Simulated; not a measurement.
# GaBiSe4: from a guess to a relaxed structure, part 3 of 3

Aim: relax a trial structure of GaBiSe4 and see where it ends.

DFT PBE, scalar-relativistic, plane waves, PAW.

## Step 4: Final relaxation

The end of the coarse run is made exact in the group found at a tolerance of 0.06 Å and reduced to its primitive cell.

Input file input.yaml:

```yaml
crystal:
  lattice:
    - [2.8441870265, -5.1637784388, 0.0]
    - [2.8441870265, 5.1637784388, 0.0]
    - [0.0, 0.0, 5.6725977816]
  atoms:
    - { symbol: Ga, position: [0.5, 0.5, 0.5] }
    - { symbol: Bi, position: [0.0, 0.0, 0.0] }
    - { symbol: Se, position: [0.616981994, 0.383018006, 0.0] }
    - { symbol: Se, position: [0.1172770089, 0.8827229911, 0.5] }
    - { symbol: Se, position: [0.8827229911, 0.1172770089, 0.5] }
    - { symbol: Se, position: [0.383018006, 0.616981994, 0.0] }
basis:
  ecutwfc: 420
kpoints:
  mp_grid: { grid: [8, 8, 8] }
hamiltonian:
  xc: pbe
scf:
  occupations: { method: gaussian, width: 0.1 }
output:
  forces: true
  stress: true
  eigenvalues: true
relax:
  adjacent_minimum: "off"
  f_tol: 0.01
  max_steps: 80
  cell: { stress_tol: 0.05 }
```

Command:

```console
dft run input.yaml --threads 1 --pin off --max-ram 2560MiB --backend cpu --events-out ev --progress --plain --runs-dir out
```

Standard output:

```text
Warning: RAYON_NUM_THREADS=1 ignored (pool sized by the plan → 1); use --threads N
Engine: dft, x86_64-unknown-linux-gnu
Pseudopotentials: kind: paw
Pseudopotential: Ga, paw, valence charge 13, recommended cutoff 420 eV (normal), Ga.paw
Pseudopotential: Bi, paw, valence charge 15, recommended cutoff 420 eV (normal), Bi.paw
Pseudopotential: Se, paw, valence charge 16, recommended cutoff 420 eV (normal), Se.paw
Functional definition: PBE
  parameter kappa = 0.804
  parameter beta = 0.06672455060314922
  exchange = pbe_x(kappa = kappa, mu = beta*pi^2/3)
  correlation = pbe_c(beta = beta)
Crystal: 6 atoms, lattice volume = 166.624 Å³
Basis set: ecut = 420 eV, 3283 PW (Γ), exchange–correlation on 80×80×80 points (8 copies of the dense FFT grid, shifted against one another)
Bands: 56, of which v1, the nominal top of the filled ones, is band 46 counted from 1 (45 counted from 0)
Symmetry: 8 space group operations
Space group: Cmmm (ITA 65), of the structure as read, at distance tolerance 5.5e-5 Å
k-points: 105 of 512
Non-local potential: Ga, projectors of the file, l = 0: 2, l = 1: 2, l = 2: 3, l = 3: 1
Non-local potential: Bi, projectors of the file, l = 0: 2, l = 1: 2, l = 2: 2, l = 3: 2
Non-local potential: Se, projectors of the file, l = 0: 2, l = 1: 2, l = 2: 3, l = 3: 1
PAW form: soft (Blöchl's): semilocal exchange-correlation on the pseudo side does not see the compensation charge
PAW one-centre angular grid: Ga, 590 points (default); XC on 64 Gauss nodes
PAW one-centre angular grid: Bi, 590 points (default); XC on 64 Gauss nodes
PAW one-centre angular grid: Se, 590 points (default); XC on 64 Gauss nodes
Initial density: superposition of atomic densities (neutral atoms: chi_scale 0, normalization atom), corrected by the library's trained network
Initial wavefunctions: pseudopotential atomic-orbital guess
Functional: x = pbe(κ = 0.804, μ = 0.2195149727645171), c = pbe(β = 0.06672455060314922)
SCF iter   1: F=—  HF=-38055.680844 eV  |F-HF|=—  |Δ(HF+E_count)|=         —  Δρ=2.38e-3  dr2=1.51e-2  ethr=1.77e-3  ⟨swp⟩=7.9  Hψ=23681  notcnv=0  defer=9
preconditioner: auto → LDOS  [metal: Δε(μ)=0.006 eV  Ē_g=11.305 eV  σ=0.100 eV  W_gap=0.03  n_scr=38 (ndim 8)  ℏωp=18.6 eV  f_vac=0.043  D(μ)=2.44/eV (n_scr^D=8)  β→1.0]
SCF iter   2: F=—  HF=-38055.680678 eV  |F-HF|=—  |Δ(HF+E_count)|=   1.66e-4  Δρ=8.90e-4  dr2=1.66e-3  ethr=1.64e-5  ⟨swp⟩=2.0  Hψ=9561  notcnv=0  defer=16
SCF iter   3: F=—  HF=-38055.680594 eV  |F-HF|=—  |Δ(HF+E_count)|=   8.45e-5  Δρ=5.12e-4  dr2=6.30e-4  ethr=1.80e-6  ⟨swp⟩=2.0  Hψ=8385  notcnv=0  defer=16
SCF iter   4: F=—  HF=-38055.680301 eV  |F-HF|=—  |Δ(HF+E_count)|=   2.93e-4  Δρ=9.08e-5  dr2=2.92e-5  ethr=6.84e-7  ⟨swp⟩=2.0  Hψ=7773  notcnv=0  defer=16
SCF iter   5: F=—  HF=-38055.680250 eV  |F-HF|=—  |Δ(HF+E_count)|=   5.04e-5  Δρ=4.45e-5  dr2=3.79e-6  ethr=3.17e-8  ⟨swp⟩=2.0  Hψ=8384  notcnv=0  defer=16
SCF iter   6: F=—  HF=-38055.680248 eV  |F-HF|=—  |Δ(HF+E_count)|=   1.92e-6  Δρ=1.11e-5  dr2=4.58e-7  ethr=4.12e-9  ⟨swp⟩=2.0  Hψ=7790  notcnv=0  defer=16
SCF iter   7: F=-38055.680248 eV  HF=-38055.680248 eV  |F-HF|=2.60e-8  |Δ(HF+E_count)|=   1.79e-8  Δρ=2.72e-6  dr2=3.41e-8  ethr=1.09e-10  ⟨swp⟩=9.4  Hψ=25822  notcnv=0
SCF 1 converged in 7 iterations: F = -38055.680248 eV  dr2 = 3.41e-8
relax step   1: F+E_penalty+E_count = -38055.68024816 eV  Δ(F+E_penalty+E_count) = +0.000e0 eV  max|allowed force component| = 6.649e-2 eV/Å  Δτ_max = 0.0000 Å  P = +0.139 GPa  Ω = 166.624 Å³  (7 SCF iters, dr2 threshold 1.00e-7 eV, accepted)
Crystal: 6 atoms, lattice volume = 166.674 Å³
Basis set: ecut = 420 eV, 3291 PW (Γ), exchange–correlation on 80×80×80 points (8 copies of the dense FFT grid, shifted against one another)
Initial density: handed on by an earlier stage of this run
Initial wavefunctions: those handed on with the density
iter 1 solved again at ethr=6.98e-8 eV; its pass at ethr=3.10e-3 eV (dr2=6.42e-5 eV) is discarded
SCF iter   1: F=—  HF=-38055.680827 eV  |F-HF|=—  |Δ(HF+E_count)|=         —  Δρ=1.98e-4  dr2=6.63e-5  ethr=6.98e-8  ⟨swp⟩=3.0  Hψ=27642  notcnv=0
preconditioner: auto → LDOS  [metal: Δε(μ)=0.002 eV  Ē_g=11.289 eV  σ=0.100 eV  W_gap=0.01  n_scr=42 (ndim 8)  ℏωp=18.6 eV  f_vac=0.040  D(μ)=2.46/eV (n_scr^D=8)  β→1.0]
SCF iter   2: F=—  HF=-38055.680778 eV  |F-HF|=—  |Δ(HF+E_count)|=   4.88e-5  Δρ=6.05e-5  dr2=1.52e-5  ethr=6.98e-8  ⟨swp⟩=3.0  Hψ=11041  notcnv=0
SCF iter   3: F=—  HF=-38055.680776 eV  |F-HF|=—  |Δ(HF+E_count)|=   2.96e-6  Δρ=3.11e-5  dr2=3.66e-6  ethr=1.65e-8  ⟨swp⟩=2.0  Hψ=10725  notcnv=0
SCF iter   4: F=-38055.680774 eV  HF=-38055.680774 eV  |F-HF|=1.44e-7  |Δ(HF+E_count)|=   1.06e-6  Δρ=6.77e-6  dr2=1.70e-7  ethr=3.00e-10  ⟨swp⟩=3.8  Hψ=24175  notcnv=0
SCF 2 converged in 4 iterations: F = -38055.680774 eV  dr2 = 1.70e-7
relax step   2: F+E_penalty+E_count = -38055.68077434 eV  Δ(F+E_penalty+E_count) = -5.262e-4 eV  max|allowed force component| = 3.876e-3 eV/Å  Δτ_max = 0.0054 Å  P = -0.048 GPa  Ω = 166.674 Å³  energy of the carried Pulay correction = -5.445e-6 eV  (4 SCF iters, dr2 threshold 2.76e-7 eV, accepted)
Crystal: 6 atoms, lattice volume = 166.313 Å³
iter 1 solved again at ethr=1.50e-8 eV; its pass at ethr=3.10e-3 eV (dr2=1.38e-5 eV) is discarded
SCF iter   1: F=—  HF=-38055.680949 eV  |F-HF|=—  |Δ(HF+E_count)|=         —  Δρ=9.85e-5  dr2=1.23e-5  ethr=1.50e-8  ⟨swp⟩=3.0  Hψ=28140  notcnv=0
preconditioner: auto → LDOS  [metal: Δε(μ)=0.006 eV  Ē_g=11.294 eV  σ=0.100 eV  W_gap=0.03  n_scr=42 (ndim 8)  ℏωp=18.7 eV  f_vac=0.038  D(μ)=2.47/eV (n_scr^D=8)  β→1.0]
SCF iter   2: F=—  HF=-38055.680899 eV  |F-HF|=—  |Δ(HF+E_count)|=   5.06e-5  Δρ=3.83e-5  dr2=2.88e-6  ethr=1.34e-8  ⟨swp⟩=2.0  Hψ=8624  notcnv=0
SCF iter   3: F=—  HF=-38055.680898 eV  |F-HF|=—  |Δ(HF+E_count)|=   1.10e-6  Δρ=1.64e-5  dr2=4.93e-7  ethr=3.13e-9  ⟨swp⟩=2.0  Hψ=10724  notcnv=0
SCF iter   4: F=—  HF=-38055.680897 eV  |F-HF|=—  |Δ(HF+E_count)|=   3.21e-7  Δρ=3.70e-6  dr2=3.80e-8  ethr=5.36e-10  ⟨swp⟩=2.0  Hψ=8018  notcnv=0
SCF iter   5: F=-38055.680897 eV  HF=-38055.680897 eV  |F-HF|=1.30e-9  |Δ(HF+E_count)|=   1.04e-8  Δρ=9.87e-7  dr2=1.49e-9  ethr=1.12e-11  ⟨swp⟩=5.1  Hψ=21925  notcnv=0
SCF 3 converged in 5 iterations: F = -38055.680897 eV  dr2 = 1.49e-9
relax step   3: F+E_penalty+E_count = -38055.68089742 eV  Δ(F+E_penalty+E_count) = -1.231e-4 eV  max|allowed force component| = 4.387e-3 eV/Å  Δτ_max = 0.0021 Å  P = -0.020 GPa  Ω = 166.313 Å³  energy of the carried Pulay correction = +3.367e-5 eV  (5 SCF iters, dr2 threshold 1.03e-8 eV, accepted)
Crystal: 6 atoms, lattice volume = 165.822 Å³
iter 1 solved again at ethr=4.00e-8 eV; its pass at ethr=3.10e-3 eV (dr2=3.68e-5 eV) is discarded
SCF iter   1: F=—  HF=-38055.681058 eV  |F-HF|=—  |Δ(HF+E_count)|=         —  Δρ=1.67e-4  dr2=3.41e-5  ethr=4.00e-8  ⟨swp⟩=3.0  Hψ=29987  notcnv=0
preconditioner: auto → LDOS  [metal: Δε(μ)=0.005 eV  Ē_g=11.299 eV  σ=0.100 eV  W_gap=0.03  n_scr=42 (ndim 8)  ℏωp=18.7 eV  f_vac=0.035  D(μ)=2.49/eV (n_scr^D=8)  β→1.0]
SCF iter   2: F=—  HF=-38055.681013 eV  |F-HF|=—  |Δ(HF+E_count)|=   4.51e-5  Δρ=7.08e-5  dr2=1.32e-5  ethr=3.70e-8  ⟨swp⟩=2.0  Hψ=8215  notcnv=0
SCF iter   3: F=—  HF=-38055.681008 eV  |F-HF|=—  |Δ(HF+E_count)|=   5.29e-6  Δρ=2.57e-5  dr2=1.73e-6  ethr=1.44e-8  ⟨swp⟩=2.1  Hψ=8243  notcnv=0
SCF iter   4: F=—  HF=-38055.681008 eV  |F-HF|=—  |Δ(HF+E_count)|=   9.79e-8  Δρ=6.39e-6  dr2=1.16e-7  ethr=1.88e-9  ⟨swp⟩=2.0  Hψ=8006  notcnv=0
SCF iter   5: F=—  HF=-38055.681008 eV  |F-HF|=—  |Δ(HF+E_count)|=   1.86e-8  Δρ=1.96e-6  dr2=6.49e-9  ethr=7.75e-12  ⟨swp⟩=3.7  Hψ=24150  notcnv=0
SCF iter   6: F=-38055.681008 eV  HF=-38055.681008 eV  |F-HF|=2.18e-11  |Δ(HF+E_count)|=   1.16e-9  Δρ=4.45e-7  dr2=4.02e-10  ethr=7.05e-12  ⟨swp⟩=4.0  Hψ=18146  notcnv=0
SCF 4 converged in 6 iterations: F = -38055.681008 eV  dr2 = 4.02e-10
relax step   4: F+E_penalty+E_count = -38055.68100759 eV  Δ(F+E_penalty+E_count) = -1.102e-4 eV  max|allowed force component| = 9.098e-4 eV/Å  Δτ_max = 0.0035 Å  P = +0.004 GPa  Ω = 165.822 Å³  energy of the carried Pulay correction = +8.706e-5 eV  (6 SCF iters, dr2 threshold 7.13e-9 eV, accepted)
Initial wavefunctions: pseudopotential atomic-orbital guess (no wavefunctions were taken with the density)
iter 1 solved again at ethr=1.10e-7 eV; its pass at ethr=3.10e-3 eV (dr2=1.01e-4 eV) is discarded
SCF iter   1: F=—  HF=-38055.680675 eV  |F-HF|=—  |Δ(HF+E_count)|=         —  Δρ=9.64e-5  dr2=3.27e-7  ethr=1.10e-7  ⟨swp⟩=3.1  Hψ=38188  notcnv=0
preconditioner: auto → LDOS  [metal: Δε(μ)=0.006 eV  Ē_g=11.298 eV  σ=0.100 eV  W_gap=0.03  n_scr=42 (ndim 8)  ℏωp=18.7 eV  f_vac=0.035  D(μ)=2.49/eV (n_scr^D=8)  β→1.0]
SCF iter   2: F=—  HF=-38055.680918 eV  |F-HF|=—  |Δ(HF+E_count)|=   2.43e-4  Δρ=2.78e-6  dr2=1.13e-8  ethr=3.55e-10  ⟨swp⟩=2.2  Hψ=10507  notcnv=0
SCF iter   3: F=—  HF=-38055.680918 eV  |F-HF|=—  |Δ(HF+E_count)|=   2.46e-9  Δρ=3.10e-6  dr2=1.14e-8  ethr=1.22e-11  ⟨swp⟩=2.1  Hψ=10746  notcnv=0
SCF iter   4: F=—  HF=-38055.680918 eV  |F-HF|=—  |Δ(HF+E_count)|=   7.81e-9  Δρ=4.78e-7  dr2=3.17e-10  ethr=1.22e-11  ⟨swp⟩=2.0  Hψ=10604  notcnv=0
SCF iter   5: F=-38055.680918 eV  HF=-38055.680918 eV  |F-HF|=1.46e-11  |Δ(HF+E_count)|=  2.69e-10  Δρ=6.49e-8  dr2=1.26e-11  ethr=1.00e-12  ⟨swp⟩=7.0  Hψ=27438  notcnv=0
SCF 5 converged in 5 iterations: F = -38055.680918 eV  dr2 = 1.26e-11
relax step   5: F+E_penalty+E_count = -38055.68091811 eV  Δ(F+E_penalty+E_count) = +8.948e-5 eV  max|allowed force component| = 8.959e-4 eV/Å  Δτ_max = 0.0000 Å  P = +0.004 GPa  Ω = 165.822 Å³  stress off target by 9.67e-3 GPa  SCF on the basis re-selected at this cell (its energy is not comparable with the rows above)  (5 SCF iters)
basis re-selected at this cell: Δ(F+E_penalty+E_count) = +8.948e-5 eV, ΔP = +0.000 GPa vs the last step (what re-selecting the basis moved, of the pressure what is left beyond the Pulay correction that the steps carried, after the strain that the cell walked since its last selection, with what the two solves' SCF thresholds leave and, on support functions, any second-order correction that the steps lacked; it is no measure of the basis error at this ecutwfc). This SCF's stress stands 9.67e-3 GPa from its target on what of the cell is left free (relax.cell.stress_tol is 5.00e-2 GPa) and its largest allowed force component is 8.96e-4 eV/Å (relax.f_tol is 1.00e-2 eV/Å): within both
SCF converged after 5 iterations
Free energy (F): -38055.680918 eV
Harris-Foulkes:  -38055.680918 eV  (|F-HF|=1.46e-11)
Internal energy: -38055.668492 eV  (E = F + TS)
E sigma→0 (E₀):  -38055.674705 eV
Entropy (-TS):   -0.012427 eV (-2.071 meV/atom)
Fermi energy:    7.729873 eV
--- Per-component energies (eV) ---
  E_band       = -1773.708910
  E_kinetic    = 883.238769
  E_local      = -13851.531440  (includes V_loc(G=0)·N_el)
  E_nonlocal   = -1397.523969
  E_hartree    = 6499.273804
  E_xc         = -635.247542
  E_vxc        = -591.430932  (∫ρ·V_xc dr)
  E_paw        = -20292.659610  (= ΣΔE_a)
  E_vpaw       = 184.993710  (= ΣTr[D̂ρ^β])
  E_aug_tail   = -0.002893  (compensation charges beyond the density's cutoff)
  E_ewald      = -9261.215611
  E_smearing   = -0.012427  (= −TS)
  E_closure    = -0.000000  (closes the sum)
  Σ components = -38055.680918   (vs F -38055.680918, Δ=0.00e0)
--- Forces (eV/Å), atoms counted from 1 ---
  atom   1  Ga    -0.00000000     0.00000000     0.00000000
  atom   2  Bi     0.00000000     0.00000000     0.00000000
  atom   3  Se     0.00000000     0.00089595     0.00000000
  atom   4  Se     0.00000000     0.00017706     0.00000000
  atom   5  Se     0.00000000    -0.00017706     0.00000000
  atom   6  Se     0.00000000    -0.00089595     0.00000000
  max |Σ_I F_I| component: 1.08e-19 eV/Å
--- Stress (GPa, compression-positive) ---
        0.009669       0.000000       0.000000
        0.000000      -0.004790       0.000000
        0.000000       0.000000       0.007065
  P = ⅓ Tr σ = 0.0040 GPa (0.040 kbar)
--- Band table (eV; the first three rows and the last of 105) ---
  k-point 0: bands = ["-40.3676", "-40.3292", "-40.3057", "-40.3029", "-40.2860", "-40.2694", "-40.2662", "-40.2500", "-40.2411", "-40.2213", "-40.2042", "-40.1853", "-40.0740", "-40.0721", "-40.0700", "-40.0667", "-40.0409", "-40.0391", "-40.0368", "-40.0335", "-15.9779", "-15.9547", "-15.9113", "-15.9090", "-15.9085", "-7.3355", "-6.6702", "-6.4539", "-6.4403", "-6.4389", "-6.4218", "-6.0215", "-3.7455", "-3.5889", "-2.4377", "2.1243", "2.4540", "2.6310", "3.6379", "4.1325", "4.7523", "4.8402", "5.2739", "6.4314", "6.6576", "6.9720", "7.0058", "8.7162", "10.5285", "10.7475", "11.6302", "11.9722", "12.2187", "12.8765", "13.5820", "14.2369"]
  k-point 1: bands = ["-40.3676", "-40.3292", "-40.3057", "-40.3029", "-40.2860", "-40.2694", "-40.2662", "-40.2500", "-40.2411", "-40.2213", "-40.2042", "-40.1853", "-40.0740", "-40.0721", "-40.0700", "-40.0667", "-40.0409", "-40.0391", "-40.0368", "-40.0335", "-15.9774", "-15.9547", "-15.9111", "-15.9091", "-15.9085", "-7.2967", "-6.6702", "-6.4541", "-6.4414", "-6.4388", "-6.4224", "-6.0572", "-3.7344", "-3.5882", "-2.5434", "2.2558", "2.4971", "2.7399", "3.4478", "3.9318", "4.7518", "5.3181", "5.3242", "5.8263", "6.7319", "6.8863", "7.4662", "8.9378", "10.5787", "10.5853", "11.5166", "12.0001", "12.3946", "12.4742", "13.6713", "14.4224"]
  k-point 2: bands = ["-40.3676", "-40.3292", "-40.3057", "-40.3029", "-40.2860", "-40.2694", "-40.2662", "-40.2500", "-40.2411", "-40.2213", "-40.2042", "-40.1853", "-40.0740", "-40.0721", "-40.0700", "-40.0667", "-40.0409", "-40.0391", "-40.0368", "-40.0335", "-15.9762", "-15.9548", "-15.9108", "-15.9095", "-15.9085", "-7.1864", "-6.6765", "-6.4544", "-6.4442", "-6.4388", "-6.4252", "-6.1534", "-3.7054", "-3.5884", "-2.7684", "2.3904", "2.6143", "2.7764", "3.5177", "3.9080", "4.5297", "5.2623", "5.4459", "6.2360", "6.4327", "6.6627", "8.2751", "9.3638", "9.7934", "10.7330", "11.4019", "11.8454", "12.1257", "12.8220", "14.0915", "14.2663"]
  k-point 104: bands = ["-40.3676", "-40.3292", "-40.3059", "-40.3028", "-40.2857", "-40.2694", "-40.2662", "-40.2500", "-40.2410", "-40.2214", "-40.2045", "-40.1851", "-40.0740", "-40.0721", "-40.0700", "-40.0668", "-40.0410", "-40.0391", "-40.0368", "-40.0336", "-15.9744", "-15.9549", "-15.9104", "-15.9100", "-15.9081", "-6.7323", "-6.7169", "-6.4550", "-6.4495", "-6.4458", "-6.4382", "-6.2454", "-4.0119", "-3.9160", "-3.1839", "2.0089", "2.5073", "3.7510", "4.0241", "4.2007", "4.9025", "5.6701", "5.9646", "6.8166", "6.9538", "7.2572", "8.3796", "8.8609", "9.0822", "9.7028", "10.7081", "10.7998", "11.9837", "12.4665", "14.0043", "14.1215"]
--- Relaxed structure (4 steps of the walk, 4 accepted, 1 SCFs on fresh bases) ---
  F+E_penalty+E_count = -38055.68091811 eV   max|allowed force component| = 8.959e-4 eV/Å   (the final SCF, on the basis selected at the relaxed cell)
  cell:  # Å, volume = 165.8222 Å³
    - [2.8447092290867086, -5.133956392058688, 0.0]
    - [2.8447092290867086, 5.133956392058688, 0.0]
    - [0.0, 0.0, 5.6770495235618865]
  atoms:
    - { symbol: Ga, position: [0.49999999999999994, 0.49999999999999994, 0.49999999999999994] }
    - { symbol: Bi, position: [-2.0996295354946714e-20, 2.0996295354946714e-20, 0.0] }
    - { symbol: Se, position: [0.6179961764712029, 0.382003823528797, 0.0] }
    - { symbol: Se, position: [0.11831837280561164, 0.8816816271943883, 0.49999999999999994] }
    - { symbol: Se, position: [0.8816816271943883, 0.11831837280561164, 0.49999999999999994] }
    - { symbol: Se, position: [0.382003823528797, 0.6179961764712029, 0.0] }
```

It took 7 min on 1 thread of AMD EPYC (Zen 3), shared host; peak memory 0.94 GiB.

Relaxation path:

| step | energy from step 1 (eV/cell) | largest force component (eV/Å) | pressure (GPa) | volume (Å³) |
| --- | --- | --- | --- | --- |
| 1 | 0.0000 | 0.0665 | 0.14 | 166.62 |
| 2 | -0.0005 | 0.0039 | -0.05 | 166.67 |
| 3 | -0.0006 | 0.0044 | -0.02 | 166.31 |
| 4 | -0.0008 | 0.0009 | 0.00 | 165.82 |
| 5 | -0.0007 | 0.0009 | 0.00 | 165.82 |

Step 1 is the start. Step 5 repeats the geometry before it on a plane-wave basis chosen anew for that cell, so its energy need not be comparable with the rows above.

Lengths and angles in the start's conventional setting:

|  | before | after | change |
| --- | --- | --- | --- |
| a (Å) | 5.688 | 5.689 | 0.0 % |
| b (Å) | 10.328 | 10.268 | -0.6 % |
| c (Å) | 5.673 | 5.677 | +0.1 % |
| volume (Å³/atom) | 27.77 | 27.64 | -0.5 % |
| shortest distance (Å) | 2.416 | 2.423 | +0.3 % |
| space group (0.01 Å) | Cmmm | Cmmm | same |

The run keeps the 8 symmetry operations of the start, so it could not have lowered the symmetry.

## Step 5: Changing settings: xc revpbe, ecutwfc left out

Input file input.yaml:

```yaml
crystal:
  lattice:
    - [2.8447092291, -5.1339563921, 0.0]
    - [2.8447092291, 5.1339563921, 0.0]
    - [0.0, 0.0, 5.6770495236]
  atoms:
    - { symbol: Ga, position: [0.5, 0.5, 0.5] }
    - { symbol: Bi, position: [0.0, 0.0, 0.0] }
    - { symbol: Se, position: [0.6179961765, 0.3820038235, 0.0] }
    - { symbol: Se, position: [0.1183183728, 0.8816816272, 0.5] }
    - { symbol: Se, position: [0.8816816272, 0.1183183728, 0.5] }
    - { symbol: Se, position: [0.3820038235, 0.6179961765, 0.0] }
kpoints:
  mp_grid: { grid: [8, 8, 8] }
hamiltonian:
  xc: revpbe
scf:
  occupations: { method: gaussian, width: 0.1 }
output:
  forces: true
  eigenvalues: true
  stress: true
```

Command:

```console
dft run input.yaml --threads 1 --pin off --max-ram 2560MiB --backend cpu --events-out ev --progress --plain --runs-dir out
```

Standard output, shortened:

```text
Warning: RAYON_NUM_THREADS=1 ignored (pool sized by the plan → 1); use --threads N
[...]
[... 4 set-up lines as earlier in the session ...]
Functional definition: revPBE
[...]
Crystal: 6 atoms, lattice volume = 165.822 Å³
[...]
  atom   3  Se     0.00000000    -0.03354500     0.00000000
  atom   4  Se     0.00000000    -0.03564864     0.00000000
  atom   5  Se     0.00000000     0.03564864     0.00000000
  atom   6  Se     0.00000000     0.03354500     0.00000000
[...]
--- Stress (GPa, compression-positive) ---
        1.092346       0.000000       0.000000
        0.000000       1.309158       0.000000
        0.000000       0.000000       1.081266
  P = ⅓ Tr σ = 1.1609 GPa (11.609 kbar)
--- Band table (eV; the first three rows and the last of 105) ---
[...]
```

Run time: 80 s. Hardware: 1 thread of AMD EPYC (Zen 3), shared host; peak memory 0.9 GiB.

| run | ending | energy change | pressure (GPa) | gap (eV) | force (eV/Å) | cycles | time |
| --- | --- | --- | --- | --- | --- | --- | --- |
| step 4 | converged | - | 0.0 | 0.00 | 0.00 | - | 7 min |
| variant | converged | not comparable | 1.2 | 0.00 | 0.04 | 7 | 80 s |

Total energies don't compare across a change of functional; the pressure goes from 0.0 to 1.2 GPa and the largest force goes from 0.00 to 0.04 eV/Å. At this fixed cell a higher pressure means that this functional prefers a larger volume than the reference.

## Step 6: What came out

This closing draws on all 3 parts. Changes of volume or cell count from the first structure of part 1.

| quantity | value |
| --- | --- |
| symmetry at the end (tolerance 0.05 Å) | space group Cmmm (No. 65) |
| conventional cell | a = 5.689 Å, b = 10.268 Å, c = 5.677 Å, α = 90.00°, β = 90.00°, γ = 90.00° |
| volume | 27.64 Å³/atom |
| energy over the elements | +0.04 eV/atom |
| gap on the mesh | none (metal) |

What this shows: The space group Cmmm (No. 65) is kept, and the volume per atom grows by 22.5 % from the first guess. The formation energy of this structure is too near zero to say whether it is bound against the elements. No finished test with a distortion of lower symmetry is shown, so the end may be a saddle point. Spin-orbit coupling is left out for Bi. Layers here are held mostly by dispersion, which this level lacks, so their spacing and the stiffness across them are unreliable there. Where forces pass 15 eV/Å atoms stand far too close, the PAW spheres overlap strongly and those numbers are rough.
